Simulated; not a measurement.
**C₂H₂S with the probe Na+: a probe moved round a molecule**

Program: an electronic-structure code. Level of theory: RKS PBE-D4/def2-SVP. These are calculated values, not measurements.

**1. The starting structure**

SMILES `C1=CS1`, 5 atoms, charge 0, spin multiplicity 1.

Atoms are counted from 1 here; the program's logs count them from 0.

Bond lengths: C1–C2 1.294 Å, C1–S3 1.864 Å, C1–H4 1.094 Å, C2–S3 1.864 Å, C2–H5 1.094 Å. Angles: C2–C1–S3 69.7°, C2–C1–H4 151.9°, S3–C1–H4 138.4°, C1–C2–S3 69.7°, C1–C2–H5 151.9°, S3–C2–H5 138.4°, C1–S3–C2 40.6°.

As a file:

```
C    -0.5149   -0.3883   -0.1521
C     0.3315    0.5729    0.0303
S     1.0244   -1.0308    0.6799
H    -1.4748   -0.7744   -0.5063
H     0.6339    1.6206   -0.0518
```

This geometry comes from a loose relaxation at PBE in a small basis, which is not shown.

**3. Setting up the map**

The probe is moved over the molecule's main plane (x and y are the axes of that plane, centred on the molecule).

- x of the probe's Na atom: 11 values from −4.30 to 4.30 Å
- y of the probe's Na atom: 13 values from −5.16 to 5.16 Å

Nothing else is relaxed (molecule and probe rigid). Energies count from molecule and probe far apart, each relaxed in its own basis (no counterpoise correction). Points are written as (first, second).

The probe Na+ moves over a plane: the molecule's main plane. The molecule is turned into the frame of its main axes, as the inputs below show.

(The set-up runs are not shown.)

**4. Grid point (−3.44 Å, −1.72 Å)**

The input, input.yaml:

```yaml
crystal:
  periodic: [false, false, false]
  atoms:
    - { symbol: C, position_ang: [0.582905, -0.646744, 0.0] }
    - { symbol: C, position_ang: [0.582804, 0.646781, 0.0] }
    - { symbol: S, position_ang: [-1.165709, -3.8e-05, 0.0] }
    - { symbol: H, position_ang: [1.096933, -1.61189, 3.0e-06] }
    - { symbol: H, position_ang: [1.096789, 1.611952, 4.0e-06] }
    - { symbol: Na, position_ang: [-3.44, -1.72, 0.0] }
total_charge: 1
basis:
  gaussian: { orbitals: def2-SVP }
hamiltonian:
  xc: pbe
  dispersion: d4
output:
  forces: true
```

The run is started by

```bash
dft run input.yaml --threads 1 --pin off --max-ram 2560MiB --backend cpu --events-out ev --progress --plain --runs-dir out
```

What time and memory should one allow on 1 thread of Intel Xeon Platinum 8259CL at 2.50GHz (Skylake/Cascade Lake), shared host?

About 2 s, with a peak of 0.12 GiB.
